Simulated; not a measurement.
# BaCoGe2O5 (element-swapped structure): how the settings move a single-point run

Aim: see which settings change the result for BaCoGe2O5 (element-swapped structure), by how much, and at what cost.

Method: reference: DFT PBE, plane waves, PAW, scalar-relativistic, no spin polarisation.

**1. The system as given**

It takes space group Immm (No. 71, orthorhombic). Conventional cell: a = 3.608 Å, b = 5.570 Å, c = 11.062 Å, α = 90.00°, β = 90.00°, γ = 90.00°. Ba (site symmetry mmm) has 10 O at 2.79 to 2.83 Å as nearest neighbours. Ge (site symmetry mm2) is surrounded by 7 O at 2.17 to 2.33 Å. Co (site symmetry mmm) has 6 O at 1.80 to 2.13 Å as nearest neighbours. O (site symmetry mmm) has 2 Co at 1.80 Å and 2 Ge at 2.25 Å as nearest neighbours. O (site symmetry m) is surrounded by 1 Co at 2.13 Å and 3 Ge at 2.17 to 2.33 Å and 2 Ba at 2.83 Å.

Coordinates:

```
Ba Ge Co O
1.0
     0.00000    5.57036    0.00000
     3.60757    0.00000    0.00000
     1.80379    2.78518   -5.53097
Ba Ge Co O
1 2 1 5
Direct
  0.00000 0.00000 0.00000
  0.70360 0.20360 0.59280
  0.29640 0.79640 0.40720
  0.50000 0.50000 0.00000
  0.50000 0.00000 0.00000
  0.10900 0.35100 0.29800
  0.59300 0.35100 0.29800
  0.89100 0.64900 0.70200
  0.40700 0.64900 0.70200
```

**2. Baseline**

input.yaml reads:

```yaml
crystal:
  lattice:
    - [0.0, 5.570359, 0.0]
    - [3.607571, 0.0, 0.0]
    - [1.803786, 2.78518, -5.530969]
  atoms:
    - { symbol: Ba, position: [0.0, 0.0, 0.0] }
    - { symbol: Ge, position: [0.7036, 0.2036, 0.5928] }
    - { symbol: Ge, position: [0.2964, 0.7964, 0.4072] }
    - { symbol: Co, position: [0.5, 0.5, 0.0] }
    - { symbol: O, position: [0.5, 0.0, 0.0] }
    - { symbol: O, position: [0.109, 0.351, 0.298] }
    - { symbol: O, position: [0.593, 0.351, 0.298] }
    - { symbol: O, position: [0.891, 0.649, 0.702] }
    - { symbol: O, position: [0.407, 0.649, 0.702] }
  symmetry: { tolerance: 0.0003 }
kpoints:
  mp_grid: { grid: [5, 5, 5], shift: [0, 0, 0] }
magnetization:
  spin_polarized: false
scf:
  occupations: { method: fermi_dirac }
hamiltonian:
  pseudopotentials: { kind: paw }
  xc: pbe
basis:
  ecutwfc: 420
output:
  forces: true
  stress: true
  eigenvalues: true
  write_density: true
  write_potential: true
  elf: true
  volumetric_format: npy
```

Run with:

```console
dft run input.yaml --threads 1 --pin off --max-ram 2560MiB --backend cpu --events-out ev --progress --plain --runs-dir out
```

Log, cut to the lines that bear on the results:

```text
Warning: RAYON_NUM_THREADS=1 ignored (pool sized by the plan → 1); use --threads N
[...]
Pseudopotentials: kind: paw
Pseudopotential: Ba, paw, valence charge 10, recommended cutoff 420 eV (normal), Ba.paw
Pseudopotential: Ge, paw, valence charge 14, recommended cutoff 420 eV (normal), Ge.paw
Pseudopotential: Co, paw, valence charge 17, recommended cutoff 420 eV (normal), Co.paw
Pseudopotential: O, paw, valence charge 6, recommended cutoff 420 eV (normal), O.paw
Functional definition: PBE
[...]
Crystal: 9 atoms, lattice volume = 111.147 Å³
Basis set: ecut = 420 eV, 2141 PW (Γ), exchange–correlation on 80×50×90 points (8 copies of the dense FFT grid, shifted against one another)
[...]
Entropy (-TS):   -0.147751 eV (-16.417 meV/atom)
Fermi energy:    11.524616 eV
[...]
--- Forces (eV/Å), atoms counted from 1 ---
  atom   1  Ba     0.00000000    -0.00000000     0.00000000
  atom   2  Ge    -0.00000004    -0.00000004     0.80647927
  atom   3  Ge     0.00000004     0.00000004    -0.80647927
  atom   4  Co     0.00000000    -0.00000000     0.00000000
  atom   5  O      0.00000000     0.00000000     0.00000000
  atom   6  O     -0.00000003     0.49737058     0.62728719
  atom   7  O     -0.00000003    -0.49737064     0.62728714
  atom   8  O      0.00000003    -0.49737058    -0.62728719
[...]
--- Stress (GPa, compression-positive) ---
        7.389540      -0.000000       0.000000
       -0.000000       0.597741       0.000000
        0.000000       0.000000      -1.839857
  P = ⅓ Tr σ = 2.0491 GPa (20.491 kbar)
--- Band table (eV; the first three rows and the last of 27) ---
[...]
```

It took 15 s on 1 thread of Arm Neoverse V1, shared host; peak memory 0.45 GiB.

**3. Changed: occupations.width 0.001, accuracy medium**

Edit input.yaml of step 2 so:

```diff
@@ -21,3 +21,3 @@
 scf:
-  occupations: { method: fermi_dirac }
+  occupations: { method: fermi_dirac, width: 0.001 }
 hamiltonian:
@@ -35 +35,2 @@
   volumetric_format: npy
+accuracy: medium
```

Run with:

```console
dft run input.yaml --threads 1 --pin off --max-ram 2560MiB --backend cpu --events-out ev --progress --plain --runs-dir out
```

Log, cut to the lines that bear on the results:

```text
Warning: RAYON_NUM_THREADS=1 ignored (pool sized by the plan → 1); use --threads N
[...]
[... 5 set-up lines as earlier in the session ...]
[...]
  atom   5  O     -0.00000000     0.00000000     0.00000000
  atom   6  O     -0.00000003     0.52009412     0.66170599
  atom   7  O     -0.00000003    -0.52009418     0.66170594
  atom   8  O      0.00000003    -0.52009412    -0.66170599
[...]
--- Stress (GPa, compression-positive) ---
        7.673091      -0.000000       0.000000
       -0.000000       0.202509       0.000000
        0.000000       0.000000      -2.312990
  P = ⅓ Tr σ = 1.8542 GPa (18.542 kbar)
--- Band table (eV; the first three rows and the last of 27) ---
[...]
```

Run time: 19 s. Hardware: 1 thread of Arm Neoverse V1, shared host; peak memory 0.46 GiB.

Changing the smearing moves the energy by +0.9 meV/atom (σ→0 values), and the largest force goes from 0.81 to 0.84 eV/Å. Cost: 13 SCF cycles against 8.

**4. Changed: spin_polarized true**

Edit input.yaml of step 2 so:

```diff
@@ -19,3 +19,3 @@
 magnetization:
-  spin_polarized: false
+  spin_polarized: true
 scf:
@@ -31,5 +31 @@
   eigenvalues: true
-  write_density: true
-  write_potential: true
-  elf: true
-  volumetric_format: npy
```

Run with:

```console
dft run input.yaml --threads 1 --pin off --max-ram 2560MiB --backend cpu --events-out ev --progress --plain --runs-dir out
```

Log:

```text
Warning: RAYON_NUM_THREADS=1 ignored (pool sized by the plan → 1); use --threads N
band count auto-derived: 53 (N_el = 85.0; filled up to band 43; 52 by the electrons, moments and atoms)
Engine: dft, aarch64-unknown-linux-gnu
[... 6 set-up lines as earlier in the session ...]
  parameter kappa = 0.804
  parameter beta = 0.06672455060314922
  exchange = pbe_x(kappa = kappa, mu = beta*pi^2/3)
  correlation = pbe_c(beta = beta)
Crystal: 9 atoms, lattice volume = 111.147 Å³
Basis set: ecut = 420 eV, 2141 PW (Γ), exchange–correlation on 80×50×90 points (8 copies of the dense FFT grid, shifted against one another)
Bands: 53, of which v1, the nominal top of the filled ones, is band 43 counted from 1 (42 counted from 0)
Symmetry: 8 space group operations
Space group: Immm (ITA 71), of the structure as read, at distance tolerance 1.4e-3 Å
k-points: 27 of 125
Non-local potential: Ba, projectors of the file, l = 0: 3, l = 1: 2, l = 2: 2, l = 3: 2
Non-local potential: Ge, projectors of the file, l = 0: 2, l = 1: 2, l = 2: 3, l = 3: 1
Non-local potential: Co, projectors of the file, l = 0: 3, l = 1: 2, l = 2: 3, l = 3: 1
Non-local potential: O, projectors of the file, l = 0: 2, l = 1: 2, l = 2: 1
PAW form: soft (Blöchl's): semilocal exchange-correlation on the pseudo side does not see the compensation charge
PAW one-centre angular grid: Ba, 194 points (default); XC on 64 Gauss nodes
PAW one-centre angular grid: Ge, 590 points (default); XC on 64 Gauss nodes
PAW one-centre angular grid: Co, 590 points (default); XC on 64 Gauss nodes
PAW one-centre angular grid: O, 110 points (default); XC on 64 Gauss nodes
Initial density: superposition of atomic densities (chi_scale 0.1, normalization cell, long waves kept (reshape's long-wave potential 0.03 eV rms))
Initial wavefunctions: pseudopotential atomic-orbital guess
Functional: x = pbe(κ = 0.804, μ = 0.2195149727645171), c = pbe(β = 0.06672455060314922)
SCF iter   1: F=—  HF=-22512.790212 eV  |F-HF|=—  |Δ(HF+E_count)|=         —  Δρ=1.48e-1 (↑1.48e-1 ↓1.48e-1)  dr2=1.02e2  dr2_m=0.00e0  M=0.000 μB ∫|m|=0.000 μB  β_m=0.30  ethr=3.10e-3  ⟨swp⟩=9.7  Hψ=7048  notcnv=0  defer=28
preconditioner: auto → Kerker (q_TF=auto, 2.609 Å⁻¹)  [metal: Δε(μ)=0.060 eV  Ē_g=16.283 eV  σ=0.100 eV  W_gap=0.15  n_scr=38 (ndim 8)  ℏωp=30.9 eV  f_vac=0.000  D(μ)=1.79/eV (n_scr^D=6)]
spin=Collinear: Kerker preconditioning applied to the charge; magnetization (m = ρ↑ − ρ↓) channel mixes plain (no charge-response kernel on spin).
SCF iter   2: F=—  HF=-22506.340990 eV  |F-HF|=—  |Δ(HF+E_count)|=    6.45e0  Δρ=1.34e-1 (↑1.34e-1 ↓1.34e-1)  dr2=5.51e1  dr2_m=0.00e0  M=0.000 μB ∫|m|=0.000 μB  β_m=0.23  ethr=3.10e-3  ⟨swp⟩=4.1  Hψ=3684  notcnv=0  defer=67
SCF iter   3: F=—  HF=-22503.344732 eV  |F-HF|=—  |Δ(HF+E_count)|=    3.00e0  Δρ=4.62e-2 (↑4.62e-2 ↓4.62e-2)  dr2=1.73e1  dr2_m=0.00e0  M=0.000 μB ∫|m|=0.000 μB  β_m=0.17  ethr=3.10e-3  ⟨swp⟩=4.0  Hψ=3603  notcnv=0  defer=30
SCF iter   4: F=—  HF=-22502.545535 eV  |F-HF|=—  |Δ(HF+E_count)|=   7.99e-1  Δρ=7.00e-2 (↑7.00e-2 ↓7.00e-2)  dr2=1.62e1  dr2_m=0.00e0  M=0.000 μB ∫|m|=0.000 μB  β_m=0.31  ethr=3.10e-3  ⟨swp⟩=4.0  Hψ=2569  notcnv=0  defer=51
SCF iter   5: F=—  HF=-22502.155190 eV  |F-HF|=—  |Δ(HF+E_count)|=   3.90e-1  Δρ=6.47e-2 (↑6.47e-2 ↓6.47e-2)  dr2=1.58e1  dr2_m=0.00e0  M=0.000 μB ∫|m|=0.000 μB  β_m=0.66  ethr=3.10e-3  ⟨swp⟩=4.0  Hψ=2141  notcnv=0  defer=48
SCF iter   6: F=—  HF=-22501.806380 eV  |F-HF|=—  |Δ(HF+E_count)|=   3.49e-1  Δρ=5.32e-2 (↑5.32e-2 ↓5.32e-2)  dr2=1.19e1  dr2_m=0.00e0  M=0.000 μB ∫|m|=0.000 μB  β_m=0.69  ethr=3.10e-3  ⟨swp⟩=4.9  Hψ=2087  notcnv=0  defer=49
SCF iter   7: F=—  HF=-22501.408386 eV  |F-HF|=—  |Δ(HF+E_count)|=   3.98e-1  Δρ=3.29e-2 (↑3.29e-2 ↓3.29e-2)  dr2=4.97e0  dr2_m=0.00e0  M=0.000 μB ∫|m|=0.000 μB  β_m=0.57  ethr=3.10e-3  ⟨swp⟩=3.1  Hψ=1913  notcnv=0  defer=49
SCF iter   8: F=—  HF=-22497.921178 eV  |F-HF|=—  |Δ(HF+E_count)|=    3.49e0  Δρ=1.40e-1 (↑1.22e-1 ↓1.40e-1)  dr2=9.99e-1  dr2_m=1.71e1  M=5.005 μB ∫|m|=5.061 μB  ethr=3.10e-3  ⟨swp⟩=1.4  Hψ=1636  notcnv=0  defer=49
Mixer restart at iter 8: flushing history
SCF iter   9: F=—  HF=-22501.197946 eV  |F-HF|=—  |Δ(HF+E_count)|=         —  Δρ=5.15e-2 (↑2.85e-2 ↓5.15e-2)  dr2=6.29e0  dr2_m=3.84e-1  M=3.234 μB ∫|m|=3.355 μB  β_m=0.57  ethr=1.18e-3  ⟨swp⟩=6.3  Hψ=7183  notcnv=0  defer=54
SCF iter  10: F=—  HF=-22504.068637 eV  |F-HF|=—  |Δ(HF+E_count)|=    2.87e0  Δρ=1.97e-1 (↑4.70e-2 ↓1.97e-1)  dr2=4.72e1  dr2_m=7.43e0  M=1.103 μB ∫|m|=1.317 μB  β_m=0.21  ethr=1.18e-3  ⟨swp⟩=3.5  Hψ=7360  notcnv=0  defer=113  recentre
SCF iter  11: F=—  HF=-22501.060430 eV  |F-HF|=—  |Δ(HF+E_count)|=    3.01e0  Δρ=2.45e-2 (↑2.45e-2 ↓2.04e-2)  dr2=1.38e0  dr2_m=2.46e-1  M=2.771 μB ∫|m|=2.903 μB  β_m=0.13  ethr=1.18e-3  ⟨swp⟩=3.3  Hψ=7505  notcnv=0  defer=104
SCF iter  12: F=—  HF=-22501.088531 eV  |F-HF|=—  |Δ(HF+E_count)|=   2.81e-2  Δρ=3.00e-2 (↑1.84e-2 ↓3.00e-2)  dr2=1.89e-1  dr2_m=5.31e-1  M=2.339 μB ∫|m|=2.487 μB  β_m=0.28  ethr=1.18e-3  ⟨swp⟩=1.8  Hψ=3674  notcnv=0  defer=100
SCF iter  13: F=—  HF=-22501.176395 eV  |F-HF|=—  |Δ(HF+E_count)|=   8.79e-2  Δρ=1.63e-2 (↑1.63e-2 ↓1.47e-2)  dr2=3.07e-1  dr2_m=1.77e-1  M=2.298 μB ∫|m|=2.477 μB  β_m=0.42  ethr=2.23e-4  ⟨swp⟩=2.0  Hψ=4572  notcnv=0  defer=105
SCF iter  14: F=—  HF=-22501.334502 eV  |F-HF|=—  |Δ(HF+E_count)|=   1.58e-1  Δρ=3.97e-2 (↑1.47e-2 ↓3.97e-2)  dr2=3.01e0  dr2_m=2.02e-1  M=1.925 μB ∫|m|=2.365 μB  β_m=0.54  ethr=2.23e-4  ⟨swp⟩=2.1  Hψ=5897  notcnv=0  defer=110  recentre
SCF iter  15: F=—  HF=-22501.293583 eV  |F-HF|=—  |Δ(HF+E_count)|=   4.09e-2  Δρ=2.61e-2 (↑9.25e-3 ↓2.61e-2)  dr2=1.23e0  dr2_m=9.98e-2  M=1.779 μB ∫|m|=2.233 μB  β_m=0.86  ethr=2.23e-4  ⟨swp⟩=1.9  Hψ=3423  notcnv=0  defer=107
SCF iter  16: F=—  HF=-22501.277474 eV  |F-HF|=—  |Δ(HF+E_count)|=   1.61e-2  Δρ=8.20e-3 (↑3.11e-3 ↓8.20e-3)  dr2=3.82e-2  dr2_m=2.05e-2  M=1.372 μB ∫|m|=1.998 μB  β_m=0.93  ethr=2.23e-4  ⟨swp⟩=2.0  Hψ=3881  notcnv=0  defer=107
SCF iter  17: F=—  HF=-22501.281705 eV  |F-HF|=—  |Δ(HF+E_count)|=   4.23e-3  Δρ=4.28e-3 (↑1.35e-3 ↓4.28e-3)  dr2=2.62e-2  dr2_m=3.50e-3  M=1.392 μB ∫|m|=2.009 μB  β_m=0.82  ethr=4.49e-5  ⟨swp⟩=2.2  Hψ=5095  notcnv=0  defer=109
SCF iter  18: F=—  HF=-22501.282508 eV  |F-HF|=—  |Δ(HF+E_count)|=   8.03e-4  Δρ=2.14e-3 (↑6.04e-4 ↓2.14e-3)  dr2=2.25e-3  dr2_m=1.58e-3  M=1.340 μB ∫|m|=1.959 μB  β_m=0.91  ethr=3.08e-5  ⟨swp⟩=2.3  Hψ=4480  notcnv=0  defer=109
SCF iter  19: F=—  HF=-22501.282664 eV  |F-HF|=—  |Δ(HF+E_count)|=   1.56e-4  Δρ=6.41e-4 (↑2.51e-4 ↓6.41e-4)  dr2=2.08e-4  dr2_m=1.65e-4  M=1.327 μB ∫|m|=1.953 μB  β_m=0.95  ethr=2.65e-6  ⟨swp⟩=2.1  Hψ=4866  notcnv=0  defer=108
SCF iter  20: F=—  HF=-22501.282725 eV  |F-HF|=—  |Δ(HF+E_count)|=   6.12e-5  Δρ=2.60e-4 (↑2.60e-4 ↓1.34e-4)  dr2=1.09e-4  dr2_m=1.57e-5  M=1.322 μB ∫|m|=1.944 μB  β_m=0.94  ethr=2.45e-7  ⟨swp⟩=2.1  Hψ=4974  notcnv=0  defer=108
SCF iter  21: F=—  HF=-22501.282728 eV  |F-HF|=—  |Δ(HF+E_count)|=   3.29e-6  Δρ=8.12e-5 (↑7.53e-5 ↓8.12e-5)  dr2=2.91e-6  dr2_m=4.86e-6  M=1.321 μB ∫|m|=1.937 μB  β_m=0.92  ethr=1.28e-7  ⟨swp⟩=2.0  Hψ=3977  notcnv=0  defer=108
SCF iter  22: F=—  HF=-22501.282709 eV  |F-HF|=—  |Δ(HF+E_count)|=   1.94e-5  Δρ=1.06e-4 (↑5.87e-5 ↓1.06e-4)  dr2=2.36e-5  dr2_m=8.65e-7  M=1.320 μB ∫|m|=1.934 μB  β_m=0.92  ethr=3.42e-9  ⟨swp⟩=2.8  Hψ=5240  notcnv=0  defer=108
SCF iter  23: F=—  HF=-22501.282707 eV  |F-HF|=—  |Δ(HF+E_count)|=   1.85e-6  Δρ=3.22e-5 (↑9.49e-6 ↓3.22e-5)  dr2=1.82e-6  dr2_m=1.72e-7  M=1.320 μB ∫|m|=1.933 μB  β_m=0.96  ethr=3.42e-9  ⟨swp⟩=2.0  Hψ=5041  notcnv=0  defer=108
SCF iter  24: F=—  HF=-22501.282707 eV  |F-HF|=—  |Δ(HF+E_count)|=   7.55e-8  Δρ=9.89e-6 (↑7.93e-6 ↓9.89e-6)  dr2=2.58e-7  dr2_m=6.30e-9  M=1.320 μB ∫|m|=1.933 μB  β_m=0.89  ethr=2.14e-9  ⟨swp⟩=2.0  Hψ=4047  notcnv=0  defer=108
SCF iter  25: F=—  HF=-22501.282707 eV  |F-HF|=—  |Δ(HF+E_count)|=   2.36e-8  Δρ=9.36e-6 (↑6.83e-6 ↓9.36e-6)  dr2=2.21e-7  dr2_m=2.83e-9  M=1.320 μB ∫|m|=1.933 μB  β_m=0.85  ethr=3.03e-10  ⟨swp⟩=2.0  Hψ=5002  notcnv=0  defer=108
SCF iter  26: F=-22501.282707 eV  HF=-22501.282707 eV  |F-HF|=1.02e-8  |Δ(HF+E_count)|=   1.30e-8  Δρ=2.32e-6 (↑1.77e-6 ↓2.32e-6)  dr2=1.22e-8  dr2_m=3.21e-10  M=1.320 μB ∫|m|=1.933 μB  ethr=1.18e-10  ⟨swp⟩=11.8  Hψ=11933  notcnv=0
SCF 1 converged in 26 iterations: F = -22501.282707 eV  dr2 = 1.22e-8
SCF converged after 26 iterations
Magnetization: 1.3202 μB (43.1601 up, 41.8399 down)
Absolute magnetization: 1.9162 μB (∫|ρ↑−ρ↓|, with the PAW one-centre terms)
Spin contamination: 0.2946 ħ² per cell (⟨S²⟩ above its minimum at these occupations)
Per-site moments (μB) at R_I (Å): [(-0.0030573910858907724, 1.14888654375), (-0.03912357856441246, 0.8965623337824207), (-0.03912357856441229, 0.8965623337824205), (1.355066063719274, 0.74406151875), (0.08134514225571626, 0.74406151875), (-0.0321239515903331, 0.8783281159744043), (-0.032123951590333016, 0.8783281159744039), (-0.03212395159033292, 0.8783281159744043), (-0.032123951590332815, 0.8783281159744043)]
Free energy (F): -22501.282707 eV
Harris-Foulkes:  -22501.282707 eV  (|F-HF|=1.02e-8)
Internal energy: -22501.170733 eV  (E = F + TS)
E sigma→0 (E₀):  -22501.226720 eV
Entropy (-TS):   -0.111974 eV (-12.442 meV/atom)
Fermi energy:    11.541802 eV
--- Per-component energies (eV) ---
  E_band       = -522.656965
  E_kinetic    = 1711.612387
  E_local      = -10529.586579  (includes V_loc(G=0)·N_el)
  E_nonlocal   = 1587.718917
  E_hartree    = 4479.443714
  E_xc         = -846.865430
  E_vxc        = -940.301140  (∫ρ·V_xc dr)
  E_paw        = -11561.629441  (= ΣΔE_a)
  E_vpaw       = -1311.001266  (= ΣTr[D̂ρ^β])
  E_aug_tail   = 0.012362  (compensation charges beyond the density's cutoff)
  E_ewald      = -7341.876663
  E_smearing   = -0.111974  (= −TS)
  E_closure    = -0.000000  (closes the sum)
  Σ components = -22501.282707   (vs F -22501.282707, Δ=0.00e0)
--- Forces (eV/Å), atoms counted from 1 ---
  atom   1  Ba    -0.00000000    -0.00000000     0.00000000
  atom   2  Ge    -0.00000005    -0.00000005     1.05053011
  atom   3  Ge     0.00000005     0.00000005    -1.05053011
  atom   4  Co    -0.00000000    -0.00000000     0.00000000
  atom   5  O      0.00000000     0.00000000     0.00000000
  atom   6  O     -0.00000001     0.28284180     0.23195950
  atom   7  O     -0.00000001    -0.28284182     0.23195948
  atom   8  O      0.00000001    -0.28284180    -0.23195950
  atom   9  O      0.00000001     0.28284182    -0.23195948
  max |Σ_I F_I| component: 2.17e-19 eV/Å
--- Stress (GPa, compression-positive) ---
        5.989287      -0.000000       0.000000
       -0.000000       1.765334       0.000000
        0.000000       0.000000       0.997942
  P = ⅓ Tr σ = 2.9175 GPa (29.175 kbar)
--- Band table (eV; the first three rows and the last of 54) ---
  k-point 0 ↑: bands = ["-84.6524", "-48.3825", "-47.7639", "-47.6776", "-15.2997", "-13.3655", "-13.3521", "-13.3461", "-13.3355", "-13.3339", "-13.3300", "-13.3300", "-13.3253", "-13.3172", "-13.3059", "-8.7461", "-7.1559", "-6.5758", "-6.4476", "-5.9755", "-0.6183", "-0.4483", "0.1070", "2.2031", "3.9115", "5.5959", "5.9308", "6.3319", "6.4406", "6.5957", "7.0725", "7.7067", "8.8147", "8.8304", "8.9502", "8.9790", "9.0255", "9.1836", "9.3777", "9.4587", "9.4717", "10.2161", "10.8527", "11.0743", "11.4982", "14.3063", "14.8137", "15.8474", "15.9632", "16.2344", "16.3649", "17.5718", "17.7410"]
  k-point 1 ↑: bands = ["-84.6524", "-48.3825", "-47.7639", "-47.6776", "-15.2983", "-13.3687", "-13.3483", "-13.3458", "-13.3355", "-13.3339", "-13.3302", "-13.3300", "-13.3252", "-13.3180", "-13.3059", "-8.7221", "-7.2997", "-6.4974", "-6.4660", "-5.9171", "-0.6276", "-0.4248", "0.1028", "2.3350", "4.0695", "4.9791", "5.8318", "6.4312", "6.6977", "7.0898", "7.1619", "7.7854", "8.0594", "8.2984", "8.4770", "8.7829", "9.4424", "9.5485", "9.5489", "9.6169", "9.9354", "10.0687", "10.5131", "11.1236", "11.6337", "14.2582", "14.3229", "15.9338", "16.0432", "16.1777", "16.5531", "17.7343", "17.9095"]
  k-point 2 ↑: bands = ["-84.6524", "-48.3825", "-47.7639", "-47.6776", "-15.2960", "-13.3722", "-13.3452", "-13.3434", "-13.3353", "-13.3340", "-13.3305", "-13.3299", "-13.3247", "-13.3201", "-13.3059", "-8.6781", "-7.4831", "-6.5616", "-6.3429", "-5.8389", "-0.6429", "-0.3852", "0.0959", "2.6456", "3.9752", "4.6797", "5.7398", "6.6677", "7.1212", "7.2252", "7.3721", "7.7064", "7.7681", "7.8766", "7.9964", "8.4150", "9.4204", "9.6389", "9.6985", "9.7648", "9.8150", "10.2277", "10.7563", "11.0835", "11.6538", "13.7213", "14.7585", "15.7089", "15.8211", "15.9906", "16.8408", "17.8669", "18.0913"]
  k-point 26 ↓: bands = ["-82.8610", "-46.6407", "-46.0431", "-45.8997", "-15.1140", "-13.3717", "-13.3665", "-13.3658", "-13.3648", "-13.3588", "-13.3531", "-13.3488", "-13.3436", "-13.3315", "-13.3306", "-8.0977", "-6.8443", "-6.4892", "-6.4129", "-6.3375", "-0.9411", "-0.5510", "-0.3302", "2.0869", "3.3388", "4.0213", "5.3435", "5.6725", "6.3803", "6.4544", "6.6125", "6.9052", "7.7073", "8.2146", "8.2751", "8.6154", "8.8646", "8.8993", "10.9727", "11.0001", "11.5273", "11.7958", "11.9560", "13.4003", "13.7402", "15.0174", "15.7956", "16.9288", "17.0840", "17.4731", "17.6535", "17.6940", "18.3699"]
```

Run time: 49 s. Hardware: 1 thread of Arm Neoverse V1, shared host; peak memory 0.57 GiB.

Changing the spin polarisation moves the energy by -13.1 meV/atom, and the pressure goes from 2.0 to 2.9 GPa, the absolute moment goes from 0.00 to 1.92 μB and the largest force goes from 0.81 to 1.05 eV/Å. The runs ended in different states; this one is the lower.

**5. The same system, input altered**

Edit input.yaml of step 2 so:

```diff
@@ -35 +35,2 @@
   volumetric_format: npy
+total_charge: -1
```

Run with:

```console
dft run input.yaml --threads 1 --pin off --max-ram 2560MiB --backend cpu --events-out ev --progress --plain --runs-dir out
```

Log, cut to the lines that bear on the results:

```text
Warning: RAYON_NUM_THREADS=1 ignored (pool sized by the plan → 1); use --threads N
[...]
[... 5 set-up lines as earlier in the session ...]
[...]
  atom   5  O      0.00000000     0.00000000     0.00000000
  atom   6  O     -0.00000005     0.04351638     1.16968976
  atom   7  O     -0.00000005    -0.04351648     1.16968975
  atom   8  O      0.00000005    -0.04351638    -1.16968976
[...]
--- Stress (GPa, compression-positive) ---
        8.620630      -0.000000       0.000000
       -0.000000      -0.720801       0.000000
        0.000000       0.000000      -2.085047
  P = ⅓ Tr σ = 1.9383 GPa (19.383 kbar)
--- Band table (eV; the first three rows and the last of 27) ---
[...]
```

It took 18 s on 1 thread of Arm Neoverse V1, shared host; peak memory 0.46 GiB.

**6. Checking the result**

The run converged and reported no error. Convergence says nothing about whether the input makes sense.

Look at the input: total_charge is -1. With this charge the calculation describes a differently charged system.

To undo it: delete total_charge (the default then holds).

A change of charge puts the total energy on another scale; the largest force goes from 0.81 to 1.17 eV/Å. A charged periodic cell is neutralised by a uniform background, so its energy and pressure also depend on the cell's size.

(Continued in part 2 of 2.)
